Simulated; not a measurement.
# TlCuO2 (I-III-VI2 ordering on zincblende lattice): Wannier runs under varied settings

Which of these Wannier inputs for TlCuO2 (I-III-VI2 ordering on zincblende lattice) end well? Each is run as it stands.

Program: an electronic-structure code. Level of theory: plane waves, PAW; the settings change from run to run, as each input shows. These are calculated values, not measurements.

### 1 The structure to begin with

It takes space group P-4m2 (No. 115, tetragonal). Conventional cell: a = 3.675 Å, b = 3.675 Å, c = 4.238 Å, α = 90.00°, β = 90.00°, γ = 90.00°. Around Cu (site symmetry -4m2) lie 4 O at 2.01 Å. Around O (site symmetry 2mm) lie 2 Cu at 2.01 Å and 2 Tl at 2.26 Å. Tl (site symmetry -4m2) has 4 O at 2.26 Å as nearest neighbours.

Structure file:

```cif
data_structure
_symmetry_space_group_name_H-M 'P-4m2'
_symmetry_Int_Tables_number 115
_cell_length_a 3.6750
_cell_length_b 3.6750
_cell_length_c 4.2381
_cell_angle_alpha 90.000
_cell_angle_beta 90.000
_cell_angle_gamma 90.000
_cell_volume 57.24
loop_
_atom_site_label
_atom_site_type_symbol
_atom_site_symmetry_multiplicity
_atom_site_Wyckoff_symbol
_atom_site_fract_x
_atom_site_fract_y
_atom_site_fract_z
_atom_site_occupancy
Cu1 Cu 1 a 0.00000 0.00000 0.00000 1
O1 O 2 g 0.00000 0.50000 0.19132 1
Tl1 Tl 1 c 0.50000 0.50000 0.50000 1
```

Cell and atoms come from an earlier r2SCAN relaxation. No spin polarisation is used; should the compound be magnetic, its bands and low-energy spectrum would differ. No run includes spin-orbit coupling, which matters for Tl.

### 2 Input 1

Input file input.yaml:

```yaml
crystal:
  lattice:
    - [3.6750162489, 0.0, 0.0]
    - [0.0, 3.6750162489, 0.0]
    - [0.0, 0.0, 4.2380925372]
  atoms:
    - { symbol: Cu, position: [0.0, 0.0, 0.0] }
    - { symbol: O, position: [0.0, 0.5, 0.1913245429] }
    - { symbol: Tl, position: [0.5, 0.5, 0.5] }
    - { symbol: O, position: [0.5, 0.0, 0.8086754571] }
kpoints:
  mp_grid: { grid: [6, 6, 6] }
  band_path:
    path:
      - [[0.0, 0.0, 0.0], [0.0, 0.5, 0.0], [0.5, 0.5, 1.100610689667e-32], [0.0, 0.0, 0.0], [1.406182752031e-50, 0.0, 0.5], [1.406182752031e-50, 0.5, 0.5], [0.5, 0.5, 0.5], [1.406182752031e-50, 0.0, 0.5]]
      - [[0.0, 0.5, 0.0], [1.406182752031e-50, 0.5, 0.5]]
      - [[0.5, 0.5, 1.100610689667e-32], [0.5, 0.5, 0.5]]
    npoints: 10
hamiltonian:
  xc: pbe
scf:
  occupations: { method: fermi_dirac, width: 0.02 }
  n_extra_bands: 11
output:
  forces: false
  stress: false
  eigenvalues: true
  wannier:
    kmesh: [4, 4, 4]
    projections: [{ species: Cu, l: d, shell: 3 }, { species: O, l: p, shell: 2 }]
    minimise: true
    write_hr: true
    conv_tol: 1.0e-08
    max_iter: 1000
    disentanglement: { window: [-7.13, 22.38], frozen_window: [4.68, 10.95] }
  write_density: true
  write_potential: true
  elf: true
  volumetric_format: npy
```

Command:

```
> dft run input.yaml --threads 4 --pin off --max-ram 3686MiB --backend cpu --events-out ev --progress --plain --runs-dir out
```

The program printed:

```text
Warning: RAYON_NUM_THREADS=4 ignored (pool sized by the plan → 4); use --threads N
scf.n_extra_bands = 11 over 22 filled bands (N_el = 44.0): the run solves 33 bands
Engine: dft, aarch64-unknown-linux-gnu
Pseudopotentials: kind: paw
Pseudopotential: Cu, paw, valence charge 19, recommended cutoff 420 eV (normal), Cu.paw
Pseudopotential: O, paw, valence charge 6, recommended cutoff 420 eV (normal), O.paw
Pseudopotential: Tl, paw, valence charge 13, recommended cutoff 420 eV (normal), Tl.paw
Functional definition: PBE
  parameter kappa = 0.804
  parameter beta = 0.06672455060314922
  exchange = pbe_x(kappa = kappa, mu = beta*pi^2/3)
  correlation = pbe_c(beta = beta)
Crystal: 4 atoms, lattice volume = 57.239 Å³
Basis set: ecut = 420 eV, 1119 PW (Γ)
Bands: 33, of which v1, the nominal top of the filled ones, is band 22 counted from 1 (21 counted from 0)
Symmetry: 8 space group operations
Space group: P-4m2 (ITA 115), of the structure as read, at distance tolerance 3.9e-5 Å
k-points: 40 of 216 (time reversal used)
Non-local potential: Cu, projectors of the file, l = 0: 3, l = 1: 2, l = 2: 3, l = 3: 1
Non-local potential: O, projectors of the file, l = 0: 2, l = 1: 2, l = 2: 1
Non-local potential: Tl, projectors of the file, l = 0: 2, l = 1: 2, l = 2: 2, l = 3: 1
PAW form: soft (Blöchl's): semilocal exchange-correlation on the pseudo side does not see the compensation charge
PAW one-centre angular grid: Cu, 590 points (default); XC on 64 Gauss nodes
PAW one-centre angular grid: O, 110 points (default); XC on 64 Gauss nodes
PAW one-centre angular grid: Tl, 590 points (default); XC on 64 Gauss nodes
Initial density: superposition of atomic densities (neutral atoms: chi_scale 0, normalization atom), corrected by the library's trained network
Initial wavefunctions: pseudopotential atomic-orbital guess
Functional: x = pbe(κ = 0.804, μ = 0.2195149727645171), c = pbe(β = 0.06672455060314922)
SCF iter   1: F=—  HF=-19200.943910 eV  |F-HF|=—  |Δ(HF+E_count)|=         —  Δρ=7.79e-3  dr2=1.53e-2  ethr=1.77e-3  ⟨swp⟩=5.5  Hψ=5745  notcnv=0  defer=13
preconditioner: auto → LDOS  [metal: Δε(μ)=0.018 eV  Ē_g=16.357 eV  σ=0.020 eV  W_gap=0.21  n_scr=18 (ndim 8)  ℏωp=29.4 eV  f_vac=0.024  D(μ)=1.40/eV (n_scr^D=6)  β→1.0]
SCF iter   2: F=—  HF=-19200.945522 eV  |F-HF|=—  |Δ(HF+E_count)|=   1.61e-3  Δρ=7.87e-3  dr2=2.71e-2  ethr=3.47e-5  ⟨swp⟩=2.0  Hψ=2650  notcnv=0  defer=151
SCF iter   3: F=—  HF=-19200.942304 eV  |F-HF|=—  |Δ(HF+E_count)|=   3.22e-3  Δρ=5.04e-3  dr2=1.05e-2  ethr=3.47e-5  ⟨swp⟩=2.1  Hψ=2079  notcnv=0  defer=151
SCF iter   4: F=—  HF=-19200.941321 eV  |F-HF|=—  |Δ(HF+E_count)|=   9.83e-4  Δρ=2.52e-3  dr2=2.88e-3  ethr=2.38e-5  ⟨swp⟩=2.0  Hψ=1330  notcnv=0  defer=151
SCF iter   5: F=—  HF=-19200.941001 eV  |F-HF|=—  |Δ(HF+E_count)|=   3.20e-4  Δρ=9.45e-4  dr2=3.97e-4  ethr=6.55e-6  ⟨swp⟩=1.0  Hψ=1169  notcnv=0  defer=151
SCF iter   6: F=—  HF=-19200.940961 eV  |F-HF|=—  |Δ(HF+E_count)|=   3.94e-5  Δρ=1.30e-4  dr2=4.58e-6  ethr=9.02e-7  ⟨swp⟩=1.2  Hψ=1180  notcnv=0  defer=151
SCF iter   7: F=—  HF=-19200.940952 eV  |F-HF|=—  |Δ(HF+E_count)|=   9.34e-6  Δρ=6.70e-5  dr2=2.12e-6  ethr=1.04e-8  ⟨swp⟩=2.0  Hψ=1592  notcnv=0  defer=151
SCF iter   8: F=-19200.940952 eV  HF=-19200.940952 eV  |F-HF|=3.65e-8  |Δ(HF+E_count)|=   2.13e-7  Δρ=1.13e-5  dr2=6.12e-8  ethr=2.27e-10  ⟨swp⟩=6.0  Hψ=4763  notcnv=0
SCF 1 converged in 8 iterations: F = -19200.940952 eV  dr2 = 6.12e-8
NSCF: frozen V_eff on 93 k-points
NSCF: frozen V_eff on 21 k-points
the Wannier pass solved 21 of the 64 points of its mesh, and has the states at the others by symmetry: states obtained by the crystal's operations at points that were solved too leave a residual of 2.53e-12 eV (read by the count's bands and the next), within 8.33e-6 eV
NSCF: frozen V_eff on 21 k-points
the Wannier pass solved 21 of the 64 points of its mesh, and has the states at the others by symmetry: states obtained by the crystal's operations at points that were solved too leave a residual of 2.48e-12 eV (read by the count's bands and the next), within 8.33e-6 eV
SCF converged after 8 iterations
Free energy (F): -19200.940952 eV
Harris-Foulkes:  -19200.940952 eV  (|F-HF|=3.65e-8)
Internal energy: -19200.938686 eV  (E = F + TS)
E sigma→0 (E₀):  -19200.939819 eV
Entropy (-TS):   -0.002266 eV (-0.567 meV/atom)
Fermi energy:    10.006024 eV
--- Per-component energies (eV) ---
  E_band       = -448.338983
  E_kinetic    = 983.387175
  E_local      = -6839.961357  (includes V_loc(G=0)·N_el)
  E_nonlocal   = 812.766772
  E_hartree    = 2924.377046
  E_xc         = -462.646148
  E_vxc        = -439.599833  (∫ρ·V_xc dr)
  E_paw        = -12153.796684  (= ΣΔE_a)
  E_vpaw       = -813.712415  (= ΣTr[D̂ρ^β])
  E_aug_tail   = 0.005036  (compensation charges beyond the density's cutoff)
  E_ewald      = -4465.070526
  E_smearing   = -0.002266  (= −TS)
  E_closure    = -0.000000  (closes the sum)
  Σ components = -19200.940952   (vs F -19200.940952, Δ=0.00e0)
--- Band table (eV; the first three rows and the last of 40) ---
  k-point 0: bands = ["-101.5118", "-58.9914", "-58.9914", "-58.7457", "-9.0653", "-8.3211", "-1.2424", "-1.2424", "-1.2297", "-1.0235", "-0.8964", "3.9876", "5.1582", "5.1582", "6.0534", "6.6787", "6.6787", "7.3262", "8.3082", "8.8737", "9.7843", "9.7843", "9.9419", "14.1081", "15.2702", "18.5972", "18.5972", "20.2049", "21.3187", "23.2975", "23.2975", "25.9971", "25.9971"]
  k-point 1: bands = ["-101.5118", "-58.9914", "-58.9914", "-58.7457", "-9.0176", "-8.3480", "-1.2599", "-1.2599", "-1.2226", "-1.0588", "-0.8954", "3.6886", "5.2053", "5.2053", "6.0812", "6.6997", "6.6997", "7.7493", "8.3059", "8.8995", "9.7691", "9.7691", "10.0417", "13.8128", "15.4517", "18.4390", "18.4390", "19.9788", "20.6793", "22.8154", "22.8154", "26.3213", "26.9708"]
  k-point 2: bands = ["-101.5118", "-58.9914", "-58.9914", "-58.7457", "-8.9031", "-8.4207", "-1.2943", "-1.2943", "-1.2356", "-1.1012", "-0.8934", "3.2319", "5.2965", "5.2965", "6.0942", "6.7498", "6.7498", "8.3015", "8.4889", "8.9444", "9.7332", "9.7332", "10.4228", "13.0313", "15.9822", "18.1384", "18.1384", "18.4464", "21.3866", "22.2355", "22.2355", "25.1845", "27.2552"]
  k-point 39: bands = ["-101.5118", "-58.9920", "-58.9920", "-58.7457", "-8.4693", "-8.4693", "-1.2436", "-0.9653", "-0.8786", "-0.6823", "-0.6823", "3.6121", "4.4387", "4.4504", "5.3834", "5.5347", "5.5347", "8.5036", "8.5262", "8.5262", "9.1210", "9.4482", "11.7489", "15.3176", "15.3176", "16.6166", "17.7652", "18.1572", "20.1794", "20.1794", "26.6828", "28.4398", "28.4398"]
Wannier search: line search 1 of at most 1000: gauge-dependent spread (as the search counts it) 1.5454027 Å², largest recent change 4.4e-1 Å² and fall left 1.5e-3 Å² against conv_tol 1.0e-8 Å², 0 stops escaped
```

Run time: 7.4 s. Hardware: 4 threads of Arm Neoverse V1, shared host; peak memory 0.42 GiB.

The windows are typed on the program's own energy scale, on which the last band filled by count tops at 10.04 eV (the bands overlap, so it is not filled everywhere).

The head of wannier.spreads.toml:

```toml
omega_i_ang2 = 13.80388143076145
omega_d_ang2 = 0.10364570813074118
omega_od_ang2 = 1.1209188804880654
omega_total_ang2 = 15.028446019380256
least_projectability = 0.18864865251779334
b_vectors_match_mmn = true
n_iter = 35
converged = true
rejected_fitted_steps = 1
dis_converged = true
dis_n_iter = 77
dis_n_moved = 0
dis_level_miss = 0.008944945897371867
```

The functions (centres in Å, on-site energies from the highest level of the last filled band):

```csv
n,x,y,z,spread (Å²),on-site (eV),nearest atoms,distance (Å)
1,-0.032,0.000,0.053,0.597,-1.414,Cu1,0.06
2,0.032,0.000,0.053,0.597,-1.414,Cu1,0.06
3,0.000,0.032,-0.053,0.597,-1.414,Cu1,0.06
4,0.000,-0.032,-0.053,0.597,-1.414,Cu1,0.06
5,0.000,0.000,0.000,0.549,-1.619,Cu1,0.00
6,-0.376,1.838,1.100,2.489,-2.691,O2,0.47
7,0.376,1.838,1.100,2.489,-2.691,O2,0.47
8,0.000,1.838,0.813,1.068,-4.251,O2,0.00
9,1.838,0.376,3.138,2.489,-2.691,O4,0.47
10,1.838,0.000,3.425,1.068,-4.251,O4,0.00
11,1.838,-0.376,3.138,2.489,-2.691,O4,0.47
```

Along the path each interpolated band stays within 0.47, 0.12, 0.05, 0.10, 0.09, 0.06, 0.05, 0.02, 0.05, 0.03, 1.11 eV of the nearest computed level, from the lowest band up; bands outside the frozen window needn't match, and between the mesh's points a coarse mesh lets the others stray too.

Misses of an eV or more mean that the model does not follow those bands.

The least projectability is 0.19: some state is hardly reached by the trial orbitals.

[end of part 1 of 2]
